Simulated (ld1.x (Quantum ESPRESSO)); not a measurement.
# Eu: generating and testing a TM potential

Do these settings give a usable potential? It is generated, then checked for transferability, scattering, ghosts and hardness.

Program: ld1.x (Quantum ESPRESSO) 7.5. Reference atom: LDA (PW92), scalar-relativistic, spherical and spin-unpolarised. All values are calculated.

### Step 1. Starting point

Typed settings, in words:

| Item | Value |
| --- | --- |
| element | europium (Eu, Z = 63) |
| type | norm-conserving Troullier–Martins (Kleinman–Bylander form) |
| frozen core | [Xe] |
| valence charge | 9 |
| reference configuration | 4f7 5d0 6s2 6p0 |
| partial waves | 6s (bound): rc 2.60 bohr; 6p (bound, empty): rc 4.20 bohr; 5d (bound, empty): rc 2.65 bohr; 4f (bound): rc 0.85 bohr |
| local potential | all-electron potential smoothed inside 3.75 bohr (lloc = -1) |
| core correction | a·sin(br)/r model core, default radius (core density twice the valence density) |

An earlier all-electron run gives the scale for the radii.

All-electron outer shells of the reference configuration (LDA (PW92), scalar-relativistic, ld1.x):

```
shell  level (eV)  outermost node (bohr)  outermost maximum (bohr)
   5s      -44.80                   0.67                      1.23
   5p      -23.88                   0.72                      1.41
   6s       -3.76                   1.66                      3.56
   4f       -2.92                      –                      0.59
   5d       -1.71                   0.82                      2.19
   6p       -1.24                   2.02                      4.93
```

### Step 2. The generation run

Eu.in reads:

```
 &input
   title='Eu', zed=63., rel=1, dft='PW', iswitch=3,
   config='[Xe] 4f7 5d0 6s2 6p0',
   nld=4, rlderiv=4.55, eminld=-2.0, emaxld=5.0, deld=0.02
 /
 &inputp
   pseudotype=2, tm=.true., lloc=-1, rcloc=3.75,
   nlcc=.true.,
   file_pseudopw='Eu.UPF', file_wfcaegen='ae.wfc', file_wfcncgen='nc.wfc', file_beta='beta', file_chi='chi'
 /
4
6S  1  0   2.00   0.00  2.60  2.60  0.0
6P  2  1   0.00   0.00  4.20  4.20  0.0
5D  3  2   0.00   0.00  2.65  2.65  0.0
4F  4  3   7.00   0.00  0.85  0.85  0.0
 &test
   configts(1)='4f7 5d0 6s2 6p0'
 /
```

Run with:

```console
$ ld1.x < Eu.in > Eu.out
```

The output, Eu.out (without the banner and most projector matrices):

```text
     Program LD1 v.7.5
     --------------------------- All-electron run ----------------------------

     Eu
     scalar relativistic calculation

     atomic number is 63.00
     dft =PW   lsd =0 sic =0 latt =0  beta=0.20 tr2=1.0E-14
     Exchange-correlation= PW
                           (   1   4   0   0   0   0   0)
     mesh =1261 r(mesh) = 100.16965 a.u. xmin = -7.00 dx = 0.01250
     1 Ry =  13.60569312 eV, c = 137.03599908

     n l     nl                  e(Ry)          e(Ha)          e(eV)
     1 0     1S 1( 2.00)     -3551.8301     -1775.9150    -48325.1098
     2 0     2S 1( 2.00)      -583.3346      -291.6673     -7936.6710
     2 1     2P 1( 6.00)      -519.9545      -259.9773     -7074.3417
     3 0     3S 1( 2.00)      -128.3253       -64.1627     -1745.9549
     3 1     3P 1( 6.00)      -108.6015       -54.3007     -1477.5987
     4 0     4S 1( 2.00)       -25.4370       -12.7185      -346.0873
     4 1     4P 1( 6.00)       -18.9448        -9.4724      -257.7570
     3 2     3D 1(10.00)       -82.1746       -41.0873     -1118.0420
     5 0     5S 1( 2.00)        -3.2924        -1.6462       -44.7948
     5 1     5P 1( 6.00)        -1.7548        -0.8774       -23.8753
     4 2     4D 1(10.00)        -9.8999        -4.9500      -134.6952
     4 3     4F 1( 7.00)        -0.2145        -0.1072        -2.9177
     5 2     5D 1( 0.00)        -0.1259        -0.0629        -1.7125
     6 0     6S 1( 2.00)        -0.2767        -0.1383        -3.7646
     6 1     6P 1( 0.00)        -0.0914        -0.0457        -1.2436

     final scf error:  6.3E-15 reached in  37 iterations

     Etot =  -21673.361122 Ry,  -10836.680561 Ha, -294881.100369 eV

     Ekin =   23215.548819 Ry,   11607.774410 Ha,  315863.632917 eV
     Encl =  -52843.674939 Ry,  -26421.837469 Ha, -718974.824706 eV
     Eh   =    8423.955809 Ry,    4211.977905 Ha,  114613.757625 eV
     Exc  =    -469.190812 Ry,    -234.595406 Ha,   -6383.666206 eV

     normalization and overlap integrals

     s(1S/1S) =  1.000000  <r> =   0.0223  <r2> =    0.0007  r(max) =   0.0142
     s(2S/2S) =  1.000000  <r> =   0.0952  <r2> =    0.0107  r(max) =   0.0806
     s(2P/2P) =  1.000000  <r> =   0.0839  <r2> =    0.0086  r(max) =   0.0652
     s(3S/3S) =  1.000000  <r> =   0.2498  <r2> =    0.0713  r(max) =   0.2304
     s(3P/3P) =  1.000000  <r> =   0.2482  <r2> =    0.0714  r(max) =   0.2247
     s(4S/4S) =  1.000000  <r> =   0.5663  <r2> =    0.3621  r(max) =   0.5256
     s(4P/4P) =  1.000000  <r> =   0.5997  <r2> =    0.4093  r(max) =   0.5526
     s(3D/3D) =  1.000000  <r> =   0.2260  <r2> =    0.0601  r(max) =   0.1839
     s(5S/5S) =  1.000000  <r> =   1.3796  <r2> =    2.1448  r(max) =   1.2298
     s(5P/5P) =  1.000000  <r> =   1.6321  <r2> =    3.0372  r(max) =   1.4111
     s(4D/4D) =  1.000000  <r> =   0.6545  <r2> =    0.4974  r(max) =   0.5737
     s(4F/4F) =  1.000001  <r> =   0.9767  <r2> =    1.3448  r(max) =   0.5882
     s(5D/5D) =  1.000000  <r> =   3.3092  <r2> =   13.8159  r(max) =   2.1855
     s(6S/6S) =  1.000000  <r> =   4.2075  <r2> =   20.1456  r(max) =   3.5586
     s(6P/6P) =  1.000000  <r> =   5.9225  <r2> =   40.3344  r(max) =   4.9252

     ------------------------ End of All-electron run ------------------------

     --------------------- Generating NC pseudopotential ---------------------

      Generating local potential from pseudized AE potential:
      Matching radius rcloc =   3.7500

      Local pseudo, rcloc= 3.788 Estimated cut-off energy=     1.68 Ry

      Computing core charge for nlcc:

       r > 2.51 : true rho core
       r < 2.51 : rho core = a sin(br)/r    a=   1.17  b=   1.09

      Integrated core pseudo-charge :   3.40

      Wfc   6S  rcut= 2.604  Using Troullier-Martins method

      Wfc   6P  rcut= 4.187  Using Troullier-Martins method

      Wfc   5D  rcut= 2.669  Using Troullier-Martins method

      Wfc   4F  rcut= 0.845  Using Troullier-Martins method

     ------------------- End of pseudopotential generation -------------------

     [... the all-electron block is printed once more ...]


     Computing logarithmic derivative in   4.54094
     Computing logarithmic derivative in   4.54094
     Computing the partial wave expansion
     R is outside the sphere for l=    0 j= 0.00
     R is outside the sphere for l=    1 j= 0.00
     R is outside the sphere for l=    2 j= 0.00
     R is outside the sphere for l=    3 j= 0.00

     ---------------------- Testing the pseudopotential ----------------------

     Eu
     scalar relativistic calculation

     atomic number is 63.00   valence charge is  9.00
     dft =PW   lsd =0 sic =0 latt =0  beta=0.20 tr2=1.0E-14
     mesh =1261 r(mesh) = 100.16965 xmin = -7.00 dx = 0.01250

     n l     nl             e AE (Ry)        e PS (Ry)    De AE-PS (Ry)
     4 3     4F   1( 7.00)       -0.21445       -0.21412       -0.00033
     3 2     5D   1( 0.00)       -0.12587       -0.12587       -0.00000
     1 0     6S   1( 2.00)       -0.27670       -0.27670       -0.00000
     2 1     6P   1( 0.00)       -0.09140       -0.09140       -0.00000

     eps = 3.1E-16  iter = 15

     Etot =  -21673.361122 Ry,  -10836.680561 Ha, -294881.100369 eV
     Etotps =   -57.590031 Ry,     -28.795015 Ha,    -783.552285 eV

     Ekin =     223.463627 Ry,     111.731813 Ha,    3040.377529 eV
     Encl =    -113.890121 Ry,     -56.945061 Ha,   -1549.554038 eV
     Ehrt =      56.271073 Ry,      28.135537 Ha,     765.606954 eV
     Ecxc =     -13.890835 Ry,      -6.945417 Ha,    -188.994434 eV
     (Ecc =      -2.016570 Ry,      -1.008285 Ha,     -27.436829 eV)
     Epseu=    -209.543775 Ry,    -104.771887 Ha,   -2850.988296 eV

     ---------------------- End of pseudopotential test ----------------------
```

Run time: 4.4 s. Hardware: 1 thread of Intel Xeon 6975P-C, shared host. (Generation and the later configuration tests together.)

Partial waves on a coarse radial grid (AE all-electron, PS pseudo):

| r (bohr) | 4f AE | 4f PS |
| --- | --- | --- |
| 0.210 | 0.3783 | 0.2013 |
| 0.420 | 0.9171 | 0.9547 |
| 0.630 | 1.0212 | 1.0416 |
| 0.840 | 0.9200 | 0.9200 |
| 1.050 | 0.7741 | 0.7741 |
| 1.260 | 0.6367 | 0.6367 |
| 1.470 | 0.5209 | 0.5209 |
| 1.680 | 0.4269 | 0.4269 |
| 1.890 | 0.3517 | 0.3517 |
| 2.100 | 0.2915 | 0.2915 |
| 2.310 | 0.2433 | 0.2433 |
| 2.520 | 0.2045 | 0.2045 |
| 2.730 | 0.1730 | 0.1730 |
| 2.940 | 0.1473 | 0.1473 |
| 3.150 | 0.1262 | 0.1262 |
| 3.360 | 0.1087 | 0.1087 |
| 3.570 | 0.0940 | 0.0940 |
| 3.780 | 0.0817 | 0.0817 |
| 3.990 | 0.0713 | 0.0713 |
| 4.200 | 0.0624 | 0.0624 |
| 4.410 | 0.0547 | 0.0547 |
| 4.620 | 0.0482 | 0.0482 |
| 4.830 | 0.0425 | 0.0425 |
| 5.040 | 0.0375 | 0.0375 |
| 5.250 | 0.0332 | 0.0332 |
| 5.460 | 0.0294 | 0.0294 |

[end of part 1 of 2]
